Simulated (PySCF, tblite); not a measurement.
# C3H7FGeS: geometry, infrared bands and NMR shifts

Aim: predict the infrared bands and NMR shifts of C3H7FGeS (`[CH3][GeH2][S]/C=C\F`).

Computed with tblite 0.8.0 and PySCF 2.14.0, with density-fitted response routines of our own, on a single molecule in the gas phase. Atoms are numbered from 0 throughout.

### 1 Starting geometry

13 atoms, charge 0, multiplicity 1; geometry from: force field or distance geometry start.

Bonds of the start (Å): C0–Ge1 1.92, Ge1–S2 2.21, S2–C3 1.78, C3–C4 1.31, C4–F5 1.36, C0–H6 1.13, C0–H7 1.11, C0–H8 1.09, Ge1–H9 1.58, Ge1–H10 1.56, C3–H11 1.10, C4–H12 1.10.

### 2 Geometry optimisation with GFN2-xTB

The job: settings as JSON, then the geometry in Å.

```
{"job": {"kind": "relax", "xc": "GFN2-xTB", "basis": "xTB"}, "charge": 0, "multiplicity": 1}
C     -1.537600     0.995200    -0.250300
Ge    -1.304900    -0.800500     0.380800
S      0.649500    -1.204400     1.325500
C      1.993800    -0.281600     0.604300
C      2.104800    -0.014500    -0.675800
F      1.199700    -0.391600    -1.618800
H     -2.484400     0.979500    -0.859700
H     -1.730400     1.733800     0.557500
H     -0.754000     1.343100    -0.921200
H     -2.430700    -1.235300     1.400300
H     -1.471200    -1.741500    -0.852700
H      2.774500     0.056500     1.304000
H      2.986600     0.561900    -0.995200
```

On the command line:

```console
$ OMP_NUM_THREADS=1 python probes_run.py task.json out
```

This one command runs all jobs of the session in turn.

The program printed:

```text
step      E/eV     max force
  0    -540.65339    1.989
  1    -540.77845    0.945
  2    -540.84125    0.779
  3    -540.87265    0.500
  4    -540.90590    0.503
  5    -540.92149    0.384
  6    -540.93680    0.282
  7    -540.94799    0.273
  8    -540.95907    0.365
  9    -540.97233    0.428
 10    -540.98696    0.340
 11    -540.99784    0.300
 12    -541.00678    0.287
 13    -541.01703    0.300
 14    -541.02703    0.303
 15    -541.03453    0.242
 16    -541.03953    0.213
 17    -541.04375    0.241
 18    -541.04932    0.279
 19    -541.05596    0.249
 20    -541.06154    0.201
 21    -541.06551    0.123
 22    -541.06861    0.144
 23    -541.07164    0.172
 24    -541.07431    0.154
 25    -541.07593    0.111
 26    -541.07690    0.071
 27    -541.07778    0.103
 28    -541.07876    0.132
 29    -541.07979    0.105
 30    -541.08069    0.088
 31    -541.08141    0.077
 32    -541.08200    0.068
 33    -541.08251    0.065
 34    -541.08299    0.058
 35    -541.08346    0.052
 36    -541.08387    0.056
 37    -541.08421    0.054
 38    -541.08453    0.049
 39    -541.08484    0.051
 40    -541.08511    0.047
 41    -541.08534    0.040
 42    -541.08558    0.047
 43    -541.08589    0.059
 44    -541.08627    0.056
 45    -541.08662    0.043
 46    -541.08690    0.044
 47    -541.08714    0.044
 48    -541.08739    0.037
 49    -541.08760    0.037
 50    -541.08773    0.028
 51    -541.08780    0.029
 52    -541.08788    0.028
 53    -541.08800    0.044
 54    -541.08816    0.051
 55    -541.08830    0.036
 56    -541.08840    0.024
 57    -541.08847    0.023
 58    -541.08857    0.038
 59    -541.08871    0.050
 60    -541.08887    0.042
 61    -541.08901    0.026
 62    -541.08912    0.023
 63    -541.08923    0.040
 64    -541.08940    0.055
 65    -541.08957    0.048
 66    -541.08970    0.027
 67    -541.08978    0.023
 68    -541.08986    0.029
 69    -541.08997    0.031
 70    -541.09009    0.030
 71    -541.09020    0.030
 72    -541.09028    0.031
 73    -541.09038    0.033
 74    -541.09057    0.045
 75    -541.09087    0.050
 76    -541.09121    0.048
 77    -541.09145    0.035
 78    -541.09161    0.029
 79    -541.09177    0.036
 80    -541.09201    0.045
 81    -541.09228    0.048
 82    -541.09249    0.040
 83    -541.09260    0.025
 84    -541.09268    0.023
 85    -541.09274    0.021
 86    -541.09282    0.021
 87    -541.09287    0.018
 88    -541.09292    0.016
 89    -541.09295    0.015
 90    -541.09298    0.011
 91    -541.09299    0.007
```

Hardware: 1 thread of Arm Neoverse V2, shared host.

The steps of the relaxation: (not every step is listed)

```csv
step,energy from step 0 (eV),largest force (eV/Å)
0,0.0000,1.9887
1,-0.1251,0.9451
2,-0.1879,0.7786
3,-0.2193,0.5004
4,-0.2525,0.5034
5,-0.2681,0.3837
6,-0.2834,0.2816
7,-0.2946,0.2730
8,-0.3057,0.3654
15,-0.3811,0.2416
22,-0.4152,0.1443
29,-0.4264,0.1047
36,-0.4305,0.0558
43,-0.4325,0.0590
50,-0.4343,0.0279
57,-0.4351,0.0227
64,-0.4360,0.0550
71,-0.4368,0.0297
78,-0.4382,0.0295
85,-0.4394,0.0206
86,-0.4394,0.0213
87,-0.4395,0.0181
88,-0.4395,0.0164
89,-0.4396,0.0154
90,-0.4396,0.0107
91,-0.4396,0.0068
```

Close pairs (by a distance rule), those that changed most:

```csv
bond,before (Å),after (Å),change (Å)
Ge1–H9,1.580,1.514,-0.065
C0–Ge1,1.918,1.974,+0.057
Ge1–H10,1.560,1.506,-0.054
C0–H6,1.126,1.085,-0.041
S2–C3,1.783,1.743,-0.040
Ge1–S2,2.208,2.248,+0.040
C3–H11,1.102,1.078,-0.024
C0–H7,1.111,1.087,-0.024
```

The next job starts from the end point, and lists it.

### 3 Infrared spectrum with GFN2-xTB

The job: settings as JSON, then the geometry in Å.

```
{"job": {"kind": "ir", "xc": "GFN2-xTB", "basis": "xTB"}, "charge": 0, "multiplicity": 1}
C     -1.672976     1.062884    -0.300746
Ge    -1.173565    -0.770992     0.233337
S      0.593346    -0.807700     1.622267
C      1.980581    -0.330829     0.681078
C      2.054056    -0.082687    -0.615904
F      0.964558    -0.168021    -1.424766
H     -2.659436     1.052818    -0.753308
H     -1.704466     1.703470     0.577452
H     -0.969519     1.479911    -1.013798
H     -2.223138    -1.338051     1.166244
H     -1.010124    -1.753036    -0.896683
H      2.874252    -0.251966     1.277894
H      2.942044     0.204684    -1.154538
```

The program printed:

```text
mode    cm-1     km/mol
  1      42.4      6.52
  2      84.7      0.19
  3     114.3      0.80
  4     140.6      3.79
  5     164.4     11.62
  6     209.1      5.48
  7     360.4     26.39
  8     391.2      0.30
  9     461.4     26.14
 10     565.0     18.39
 11     575.5     40.25
 12     618.1     98.34
 13     665.8    132.55
 14     693.2      8.82
 15     762.2      5.78
 16     794.9    236.16
 17     823.5     21.83
 18     823.8     71.38
 19     856.1    150.08
 20     989.2    116.43
 21    1171.8      8.93
 22    1242.1     42.49
 23    1318.1      5.19
 24    1446.0      0.19
 25    1453.2      0.79
 26    1663.1     51.36
 27    1900.2    240.75
 28    1967.4    431.59
 29    3010.4     16.14
 30    3032.8     14.71
 31    3040.2     13.79
 32    3093.8      2.71
 33    3106.4      5.43
```

Which atoms move in the most intense modes:

```csv
cm⁻¹,km/mol,atoms
618,98.3,"C4 24 %, H10 21 %, H9 14 %, C3 13 %"
666,132.6,"H9 51 %, C4 11 %, S2 10 %"
795,236.2,"H6 37 %, H7 25 %, C0 15 %"
824,71.4,"H8 28 %, H11 17 %, H7 16 %, C0 11 %"
856,150.1,"H9 44 %, H10 43 %"
989,116.4,"C4 39 %, F5 35 %, H11 18 %"
1900,240.8,"H9 68 %, H10 31 %"
1967,431.6,"H10 68 %, H9 30 %"
```

### 4 Shielding tensors: PBE0/pcSseg-1

Settings changed since step 3:

```diff
@@ -1,2 +1,2 @@
-{"job": {"kind": "ir", "xc": "GFN2-xTB", "basis": "xTB"}, "charge": 0, "multiplicity": 1}
+{"job": {"kind": "nmr", "xc": "PBE0", "basis": "pcSseg-1"}, "charge": 0, "multiplicity": 1}
 C     -1.672976     1.062884    -0.300746
```

Level: GIAO PBE0/pcSseg-1 NMR shielding, non-relativistic, gas phase.

The program printed:

```text
coarse grid: 51880 points
cycle   1  E = -2692.5717749790  dE = -1.061e-01  |g| = 9.693e-01  |ddm| = 3.384e+00
cycle   2  E = -2692.5232945514  dE =  4.848e-02  |g| = 1.064e+00  |ddm| = 1.122e+00
cycle   3  E = -2692.6557218476  dE = -1.324e-01  |g| = 1.287e-01  |ddm| = 7.166e-01
cycle   4  E = -2692.6583399717  dE = -2.618e-03  |g| = 6.194e-02  |ddm| = 1.290e-01
cycle   5  E = -2692.6591373847  dE = -7.974e-04  |g| = 1.154e-02  |ddm| = 5.338e-02
cycle   6  E = -2692.6591664000  dE = -2.902e-05  |g| = 4.590e-03  |ddm| = 1.293e-02
cycle   7  E = -2692.6591700244  dE = -3.624e-06  |g| = 8.457e-04  |ddm| = 3.943e-03
final grid: 107616 points
cycle   8  E = -2692.6591754949  dE =  1.980e-08  |g| = 1.160e-03  |ddm| = 2.556e-03
cycle   9  E = -2692.6591751945  dE =  3.004e-07  |g| = 1.747e-03  |ddm| = 2.622e-03
cycle  10  E = -2692.6591757773  dE = -5.828e-07  |g| = 1.632e-04  |ddm| = 1.448e-03
cycle  11  E = -2692.6591757838  dE = -6.512e-09  |g| = 4.072e-05  |ddm| = 1.724e-04
cycle  12  E = -2692.6591757842  dE = -3.506e-10  |g| = 5.823e-06  |ddm| = 3.708e-05
converged SCF energy = -2692.6591757842

GIAO shielding tensors (ppm)
atom      isotropic    diamagn.    paramagn.     s11        s22        s33       span
  0 C      183.099     251.581     -68.482    174.006    178.824    196.467     22.461
  1 Ge    1402.996    2755.942   -1352.946   1258.909   1423.493   1526.586    267.677
  2 S      603.316    1057.782    -454.465    451.581    620.605    737.763    286.182
  3 C       73.054     260.564    -187.510    -24.707     91.949    151.920    176.627
  4 C       29.567     245.546    -215.980    -63.605     71.701     80.604    144.208
  5 F      311.476     478.104    -166.628    222.624    291.840    419.964    197.340
  6 H       31.177      28.892       2.286     26.081     27.268     40.183     14.102
  7 H       30.921      30.262       0.659     26.192     28.424     38.148     11.956
  8 H       30.684      31.697      -1.014     25.016     29.870     37.165     12.150
  9 H       27.117      29.022      -1.905     20.004     22.283     39.066     19.062
 10 H       26.279      29.414      -3.135     19.828     21.686     37.322     17.494
 11 H       26.341      29.332      -2.991     22.694     25.266     31.064      8.370
 12 H       24.538      28.039      -3.501     21.667     24.891     27.056      5.389
```

Run time: 17 s. Hardware: 1 thread of Arm Neoverse V2, shared host; peak memory 0.83 GiB.

The references, computed at this level on geometries of the same kind, shield at (ppm): ¹H TMS 31.72, ¹³C TMS 186.9, ¹⁹F CFCl3 170.9, ³³S CS2 504, ⁷³Ge GeMe4 1331. Their shielding less the atom's gives the shift. The references are single molecules in the gas phase, so shifts against H2O, NH3, PH3, H3PO4 or CFCl3 are not on the usual liquid scales and can be off by tens of ppm. Atoms listed in one row are averaged.

```csv
atoms,environment,σ (ppm),δ (ppm)
C4,alkene CH,29.6,157.4
C3,alkene CH,73.1,113.9
C0,methyl carbon bonded to Ge,183.1,3.8
H12,hydrogen on an alkene CH,24.54,7.18
H11,hydrogen on an alkene CH,26.34,5.38
"H9, H10","hydrogen on a germanium bonded to C, S",26.70,5.02
"H6, H7, H8",hydrogen on a methyl carbon bonded to Ge,30.93,0.79
Ge1,"germanium bonded to C, S, 2 H",1403,-72
S2,"sulfur bonded to C, Ge",603,-100
F5,vinylic fluorine,311.5,-140.5
```

The run also stored atomic charges by several schemes (e):

```csv
atoms,Mulliken,IAO,Hirshfeld,ESP fit
C0,-0.54,-0.68,-0.20,-0.47
Ge1,0.29,0.60,0.32,0.50
S2,-0.13,-0.08,-0.08,-0.23
C3,-0.33,-0.31,-0.09,-0.26
C4,0.25,0.09,0.02,-0.03
F5,-0.29,-0.27,-0.05,-0.10
```

Mayer bond orders: C0–Ge1 1.00, Ge1–S2 0.94, S2–C3 1.06, C3–C4 1.79, C4–F5 0.90.

### 5 Outcome

| quantity | value |
| --- | --- |
| strongest single infrared mode (GFN2-xTB) | 1967 cm⁻¹, 432 km/mol |
| zero-point energy (GFN2-xTB) | 53.7 kcal/mol |
| ¹³C shifts against TMS (PBE0/pcSseg-1) | 157.4, 113.9, 3.8 ppm |
| ¹H shifts against TMS (PBE0/pcSseg-1, means over atoms taken as alike) | 7.18, 5.38, 5.02, 0.79 ppm |
| ⁷³Ge shifts against GeMe4 (PBE0/pcSseg-1) | -72 ppm |
| ³³S shifts against CS2 (PBE0/pcSseg-1) | -100 ppm |
| ¹⁹F shifts against CFCl3 (PBE0/pcSseg-1) | -140.5 ppm |

What this shows: Relaxing lowered the energy by 0.440 eV in 91 steps; the close pair that moved most is Ge1–H9, from 1.580 to 1.514 Å. All 33 modes are real, so the xTB geometry is a minimum. The strongest single mode, at 1967 cm⁻¹, moves mainly H10. GFN2-xTB is a fitted tight-binding method: band positions and strengths are rough. Its intensities can rank the bands wrongly. At PBE0/pcSseg-1: Shielding is most anisotropic at S2 (span 286 ppm, paramagnetic term -454 ppm). Spin-orbit coupling is left out, which matters for shieldings and couplings at and beside the heavy atoms.
